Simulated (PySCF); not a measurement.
# CaI at other levels of theory

Starting from one script, swap the method and compare what comes out for CaI.

Method: method and basis as typed in the scripts; program: PySCF 2.14.0.

3 further runs of the same task are left out: 1 for a known fault of the program, 2 that didn't finish.

### Step 1. The starting structure

CaI: 2 atoms, charge 0, spin multiplicity 2.

Bond lengths: Ca1–I2 2.427 Å.

### Step 2. Base script

Contents of input.py:

```python
from pyscf import gto, scf, mp

mol = gto.M(
    atom='Ca 0 0 0; I 0 0 2.427',
    basis='x2c-svpall',
    charge=0,
    spin=1,
    verbose=4,
)
mf = scf.UHF(mol)
mf = mf.sfx2c1e()
mf.kernel()
mp.MP2(mf).kernel()
mf.dip_moment()
print('orbital energies (hartree):', [e[max(0, n-3):n+3].round(4) for e, n in zip(mf.mo_energy, mol.nelec)])
```

Launch:

```
OMP_NUM_THREADS=1 python input.py
```

Output:

```text
PySCF version 2.14.0

[INPUT] verbose = 4
[INPUT] num. atoms = 2
[INPUT] num. electrons = 73
[INPUT] charge = 0
[INPUT] spin (= nelec alpha-beta = 2S) = 1
[INPUT] symmetry False subgroup None
[INPUT] Mole.unit = angstrom
[INPUT] Symbol           X                Y                Z      unit          X                Y                Z       unit  Magmom
[INPUT]  1 Ca     0.000000000000   0.000000000000   0.000000000000 AA    0.000000000000   0.000000000000   0.000000000000 Bohr   0.0
[INPUT]  2 I      0.000000000000   0.000000000000   2.427000000000 AA    0.000000000000   0.000000000000   4.586365304319 Bohr   0.0

nuclear repulsion = 231.119836660569
number of shells = 6
number of NR pGTOs = 166
number of NR cGTOs = 60
basis = x2c-svpall
ecp = {}

******** <class 'pyscf.x2c.sfx2c1e.sfX2C1eUHF'> ********
method = sfX2C1eUHF
initial guess = minao
damping factor = 0
level_shift factor = 0
DIIS = <class 'pyscf.scf.diis.CDIIS'>
diis_start_cycle = 1
diis_space = 8
diis_damp = 0
SCF conv_tol = 1e-09
SCF conv_tol_grad = None
SCF max_cycles = 50
direct_scf = True
direct_scf_tol = 1e-13
number electrons alpha = 37  beta = 36

******** <class 'pyscf.x2c.sfx2c1e.SpinFreeX2CHelper'> ********
approx = 1e
xuncontract = 1
Set gradient conv threshold to 3.16228e-05
init E= -7791.87778120545
[... the frontier-level lines of each cycle are left out ...]

cycle= 1 E= -7791.61915420571  delta_E= 0.259  |g|= 0.145  |ddm|= 1.46
cycle= 2 E= -7791.64473624347  delta_E= -0.0256  |g|= 0.0571  |ddm|= 0.537
cycle= 3 E= -7791.64808242242  delta_E= -0.00335  |g|= 0.0174  |ddm|= 0.182
cycle= 4 E= -7791.64919324678  delta_E= -0.00111  |g|= 0.00648  |ddm|= 0.128
cycle= 5 E= -7791.6494202122  delta_E= -0.000227  |g|= 0.00315  |ddm|= 0.051
cycle= 6 E= -7791.64948757332  delta_E= -6.74e-05  |g|= 0.00155  |ddm|= 0.027
cycle= 7 E= -7791.64951006065  delta_E= -2.25e-05  |g|= 0.000653  |ddm|= 0.0179
cycle= 8 E= -7791.64951341801  delta_E= -3.36e-06  |g|= 0.000202  |ddm|= 0.00756
cycle= 9 E= -7791.64951363231  delta_E= -2.14e-07  |g|= 6.46e-05  |ddm|= 0.00219
cycle= 10 E= -7791.64951364617  delta_E= -1.39e-08  |g|= 2.65e-05  |ddm|= 0.000427
cycle= 11 E= -7791.64951364884  delta_E= -2.67e-09  |g|= 7.78e-06  |ddm|= 0.000166
cycle= 12 E= -7791.64951364904  delta_E= -1.98e-10  |g|= 2.36e-06  |ddm|= 4.03e-05
Extra cycle  E= -7791.64951364904  delta_E= -7.28e-12  |g|= 1.19e-06  |ddm|= 9.2e-06
converged SCF energy = -7791.64951364904  <S^2> = 0.75080237  2S+1 = 2.0008022

******** <class 'pyscf.mp.ump2.UMP2'> ********
nocc = (np.int64(37), np.int64(36)), nmo = (60, 60)
E(UMP2) = -7791.88215777671  E_corr = -0.232644127670373
E(SCS-UMP2) = -7791.86340981901  E_corr = -0.213896169968831
E_corr(same-spin) = -0.0753193652718645
E_corr(oppo-spin) = -0.157324762398508
Dipole moment(X, Y, Z, Debye):  0.00000, -0.00000, -3.13780
orbital energies (hartree): [array([-0.3631, -0.3631, -0.2044,  0.0657,  0.0657,  0.0716]), array([-0.3812, -0.363 , -0.363 ,  0.0068,  0.1161,  0.1205])]
```

Wall time 2.6 s (1 thread of Arm Neoverse V1, shared host); peak memory 0.17 GiB.

It gives: E(SCF) = -7791.649514 Eh, 12 cycles, E(MP2) − E(SCF) = -0.23264 Eh, ⟨S²⟩ = 0.751, μ = 3.14 D (of the SCF density).

The bond length is a typed value, not an optimised one.

### Step 3. MP2

Variant 1 changes frozen orbitals: none → 23.

input.py, as its differences from that of step 2:

```diff
@@ -12,3 +12,3 @@
 mf.kernel()
-mp.MP2(mf).kernel()
+mp.MP2(mf, frozen=23).kernel()
 mf.dip_moment()
```

Launch:

```
OMP_NUM_THREADS=1 python input.py
```

Output:

```text
PySCF version 2.14.0

[INPUT] verbose = 4
[INPUT] num. atoms = 2
[INPUT] num. electrons = 73
[INPUT] charge = 0
[INPUT] spin (= nelec alpha-beta = 2S) = 1
[INPUT] symmetry False subgroup None
[INPUT] Mole.unit = angstrom
[INPUT] Symbol           X                Y                Z      unit          X                Y                Z       unit  Magmom
[INPUT]  1 Ca     0.000000000000   0.000000000000   0.000000000000 AA    0.000000000000   0.000000000000   0.000000000000 Bohr   0.0
[INPUT]  2 I      0.000000000000   0.000000000000   2.427000000000 AA    0.000000000000   0.000000000000   4.586365304319 Bohr   0.0

nuclear repulsion = 231.119836660569
number of shells = 6
number of NR pGTOs = 166
number of NR cGTOs = 60
basis = x2c-svpall
ecp = {}

******** <class 'pyscf.x2c.sfx2c1e.sfX2C1eUHF'> ********
method = sfX2C1eUHF
initial guess = minao
damping factor = 0
level_shift factor = 0
DIIS = <class 'pyscf.scf.diis.CDIIS'>
diis_start_cycle = 1
diis_space = 8
diis_damp = 0
SCF conv_tol = 1e-09
SCF conv_tol_grad = None
SCF max_cycles = 50
direct_scf = True
direct_scf_tol = 1e-13
number electrons alpha = 37  beta = 36

******** <class 'pyscf.x2c.sfx2c1e.SpinFreeX2CHelper'> ********
approx = 1e
xuncontract = 1
Set gradient conv threshold to 3.16228e-05
init E= -7791.87778120545
[... the frontier-level lines of each cycle are left out ...]

cycle= 1 E= -7791.61915420571  delta_E= 0.259  |g|= 0.145  |ddm|= 1.46
cycle= 2 E= -7791.64473624347  delta_E= -0.0256  |g|= 0.0571  |ddm|= 0.537
cycle= 3 E= -7791.64808242242  delta_E= -0.00335  |g|= 0.0174  |ddm|= 0.182
cycle= 4 E= -7791.64919324678  delta_E= -0.00111  |g|= 0.00648  |ddm|= 0.128
cycle= 5 E= -7791.6494202122  delta_E= -0.000227  |g|= 0.00315  |ddm|= 0.051
cycle= 6 E= -7791.64948757332  delta_E= -6.74e-05  |g|= 0.00155  |ddm|= 0.027
cycle= 7 E= -7791.64951006065  delta_E= -2.25e-05  |g|= 0.000653  |ddm|= 0.0179
cycle= 8 E= -7791.64951341801  delta_E= -3.36e-06  |g|= 0.000202  |ddm|= 0.00756
cycle= 9 E= -7791.64951363231  delta_E= -2.14e-07  |g|= 6.46e-05  |ddm|= 0.00219
cycle= 10 E= -7791.64951364617  delta_E= -1.39e-08  |g|= 2.65e-05  |ddm|= 0.000427
cycle= 11 E= -7791.64951364884  delta_E= -2.67e-09  |g|= 7.78e-06  |ddm|= 0.000166
cycle= 12 E= -7791.64951364904  delta_E= -1.98e-10  |g|= 2.36e-06  |ddm|= 4.03e-05
Extra cycle  E= -7791.64951364904  delta_E= -7.28e-12  |g|= 1.19e-06  |ddm|= 9.2e-06
converged SCF energy = -7791.64951364904  <S^2> = 0.75080237  2S+1 = 2.0008022

******** <class 'pyscf.mp.ump2.UMP2'> ********
nocc = (np.int64(14), np.int64(13)), nmo = (37, 37)
frozen orbitals 23
E(UMP2) = -7791.87171201446  E_corr = -0.222198365417028
E(SCS-UMP2) = -7791.85428670119  E_corr = -0.2047730521465
E_corr(same-spin) = -0.0713826765622313
E_corr(oppo-spin) = -0.150815688854797
Dipole moment(X, Y, Z, Debye):  0.00000, -0.00000, -3.13780
orbital energies (hartree): [array([-0.3631, -0.3631, -0.2044,  0.0657,  0.0657,  0.0716]), array([-0.3812, -0.363 , -0.363 ,  0.0068,  0.1161,  0.1205])]
```

It took 2.4 s on 1 thread of Arm Neoverse V1, shared host.

This run: E(SCF) = -7791.649514 Eh (no change), 12 cycles, E(MP2) − E(SCF) = -0.22220 Eh, ⟨S²⟩ = 0.751, μ = 3.14 D (of the SCF density).

### Step 4. TDA

Variant 2 changes step after the SCF: mp2 → tda; number of roots: none → 5.

input.py, as its differences from that of step 2:

```diff
@@ -1,2 +1,2 @@
-from pyscf import gto, scf, mp
+from pyscf import gto, scf, tdscf
 
@@ -12,3 +12,6 @@
 mf.kernel()
-mp.MP2(mf).kernel()
+td = tdscf.TDA(mf)
+td.nstates = 5
+td.kernel()
+td.analyze()
 mf.dip_moment()
```

Launch:

```
OMP_NUM_THREADS=1 python input.py
```

Output:

```text
PySCF version 2.14.0

[INPUT] verbose = 4
[INPUT] num. atoms = 2
[INPUT] num. electrons = 73
[INPUT] charge = 0
[INPUT] spin (= nelec alpha-beta = 2S) = 1
[INPUT] symmetry False subgroup None
[INPUT] Mole.unit = angstrom
[INPUT] Symbol           X                Y                Z      unit          X                Y                Z       unit  Magmom
[INPUT]  1 Ca     0.000000000000   0.000000000000   0.000000000000 AA    0.000000000000   0.000000000000   0.000000000000 Bohr   0.0
[INPUT]  2 I      0.000000000000   0.000000000000   2.427000000000 AA    0.000000000000   0.000000000000   4.586365304319 Bohr   0.0

nuclear repulsion = 231.119836660569
number of shells = 6
number of NR pGTOs = 166
number of NR cGTOs = 60
basis = x2c-svpall
ecp = {}

******** <class 'pyscf.x2c.sfx2c1e.sfX2C1eUHF'> ********
method = sfX2C1eUHF
initial guess = minao
damping factor = 0
level_shift factor = 0
DIIS = <class 'pyscf.scf.diis.CDIIS'>
diis_start_cycle = 1
diis_space = 8
diis_damp = 0
SCF conv_tol = 1e-09
SCF conv_tol_grad = None
SCF max_cycles = 50
direct_scf = True
direct_scf_tol = 1e-13
number electrons alpha = 37  beta = 36

******** <class 'pyscf.x2c.sfx2c1e.SpinFreeX2CHelper'> ********
approx = 1e
xuncontract = 1
Set gradient conv threshold to 3.16228e-05
init E= -7791.87778120545
[... the frontier-level lines of each cycle are left out ...]

cycle= 1 E= -7791.61915420571  delta_E= 0.259  |g|= 0.145  |ddm|= 1.46
cycle= 2 E= -7791.64473624347  delta_E= -0.0256  |g|= 0.0571  |ddm|= 0.537
cycle= 3 E= -7791.64808242242  delta_E= -0.00335  |g|= 0.0174  |ddm|= 0.182
cycle= 4 E= -7791.64919324678  delta_E= -0.00111  |g|= 0.00648  |ddm|= 0.128
cycle= 5 E= -7791.6494202122  delta_E= -0.000227  |g|= 0.00315  |ddm|= 0.051
cycle= 6 E= -7791.64948757332  delta_E= -6.74e-05  |g|= 0.00155  |ddm|= 0.027
cycle= 7 E= -7791.64951006065  delta_E= -2.25e-05  |g|= 0.000653  |ddm|= 0.0179
cycle= 8 E= -7791.64951341801  delta_E= -3.36e-06  |g|= 0.000202  |ddm|= 0.00756
cycle= 9 E= -7791.64951363231  delta_E= -2.14e-07  |g|= 6.46e-05  |ddm|= 0.00219
cycle= 10 E= -7791.64951364617  delta_E= -1.39e-08  |g|= 2.65e-05  |ddm|= 0.000427
cycle= 11 E= -7791.64951364884  delta_E= -2.67e-09  |g|= 7.78e-06  |ddm|= 0.000166
cycle= 12 E= -7791.64951364904  delta_E= -1.98e-10  |g|= 2.36e-06  |ddm|= 4.03e-05
Extra cycle  E= -7791.64951364904  delta_E= -7.28e-12  |g|= 1.19e-06  |ddm|= 9.2e-06
converged SCF energy = -7791.64951364904  <S^2> = 0.75080237  2S+1 = 2.0008022

******** <class 'pyscf.tdscf.uhf.TDA'> for <class 'pyscf.x2c.sfx2c1e.sfX2C1eUHF'> ********
nstates = 5
deg_eia_thresh = 1.000e-03
wfnsym = None
conv_tol = 1e-05
eigh lindep = 1e-12
eigh level_shift = 0
eigh max_cycle = 100

Excitation energies (eV)
[2.22220489 2.22220489 2.23072269 2.896347   2.896347  ]

** Excitation energies and oscillator strengths **
Excited State   1:      2.22220 eV    557.93 nm  f=0.1917
      37a ->   38a      0.95871
      37a ->   39a      0.18002
      37a ->   45a     -0.16319
Excited State   2:      2.22220 eV    557.93 nm  f=0.1917
      37a ->   38a      0.18002
      37a ->   39a     -0.95871
      37a ->   44a      0.16319
Excited State   3:      2.23072 eV    555.80 nm  f=0.1141
      37a ->   40a     -0.73641
      37a ->   41a      0.66149
      37a ->   47a      0.11384
Excited State   4:      2.89635 eV    428.07 nm  f=0.0000
      37a ->   42a     -0.97942
      37a ->   51a     -0.17673
Excited State   5:      2.89635 eV    428.07 nm  f=0.0000
      37a ->   43a      0.97942
      37a ->   50a      0.17673

** Transition electric dipole moments (AU) **
state          X           Y           Z        Dip. S.      Osc.
  1         0.0094      1.8764      0.0000      3.5210      0.1917
  2        -1.8764      0.0094     -0.0000      3.5210      0.1917
  3         0.0000      0.0000     -1.4449      2.0877      0.1141
  4        -0.0000      0.0000     -0.0000      0.0000      0.0000
  5        -0.0000      0.0000     -0.0000      0.0000      0.0000

** Transition velocity dipole moments (imaginary part, AU) **
state          X           Y           Z        Dip. S.      Osc.
  1         0.0001      0.0292      0.0000      0.0009      0.0070
  2        -0.0292      0.0001     -0.0000      0.0009      0.0070
  3         0.0000      0.0000     -0.0736      0.0054      0.0440
  4        -0.0000      0.0000     -0.0000      0.0000      0.0000
  5         0.0000      0.0000     -0.0000      0.0000      0.0000

** Transition magnetic dipole moments (imaginary part, AU) **
state          X           Y           Z
  1        -0.5183      0.0026      0.0000
  2        -0.0026     -0.5183     -0.0000
  3        -0.0000      0.0000     -0.0000
  4        -0.0000     -0.0000      0.0000
  5        -0.0000     -0.0000     -0.0000
Dipole moment(X, Y, Z, Debye):  0.00000, -0.00000, -3.13780
orbital energies (hartree): [array([-0.3631, -0.3631, -0.2044,  0.0657,  0.0657,  0.0716]), array([-0.3812, -0.363 , -0.363 ,  0.0068,  0.1161,  0.1205])]
```

It took 5.5 s on 1 thread of Arm Neoverse V1, shared host.

This run: E(SCF) = -7791.649514 Eh (no change), 12 cycles, ⟨S²⟩ = 0.751, μ = 3.14 D, excitations 2.22, 2.22, 2.23, 2.90, 2.90 eV.

The absorption lines that the run found.

| excitation energy (eV) | relative intensity |
| --- | --- |
| 2.22 | 100 |
| 2.23 | 30 |

### Step 5. Comparison

```csv
run,E(SCF) (hartree),from base (eV),cycles,"gap, α spin (eV)",SCF dipole (D),after the SCF
base,-7791.649514,0,12,7.35,3.14,MP2 correlation -6.331 eV
MP2,-7791.649514,0.0000,12,7.35,3.14,"MP2 correlation -6.046 eV, core frozen"
TDA,-7791.649514,0.0000,12,7.35,3.14,lowest root found 2.22 eV
```

Wall time on 1 thread of Arm Neoverse V1, shared host, start-up included: base 2.6 s; MP2 2.4 s; TDA 5.5 s.

Total energies from different bases, Hamiltonians or methods carry different errors, so properties are taken as differences within one set-up.
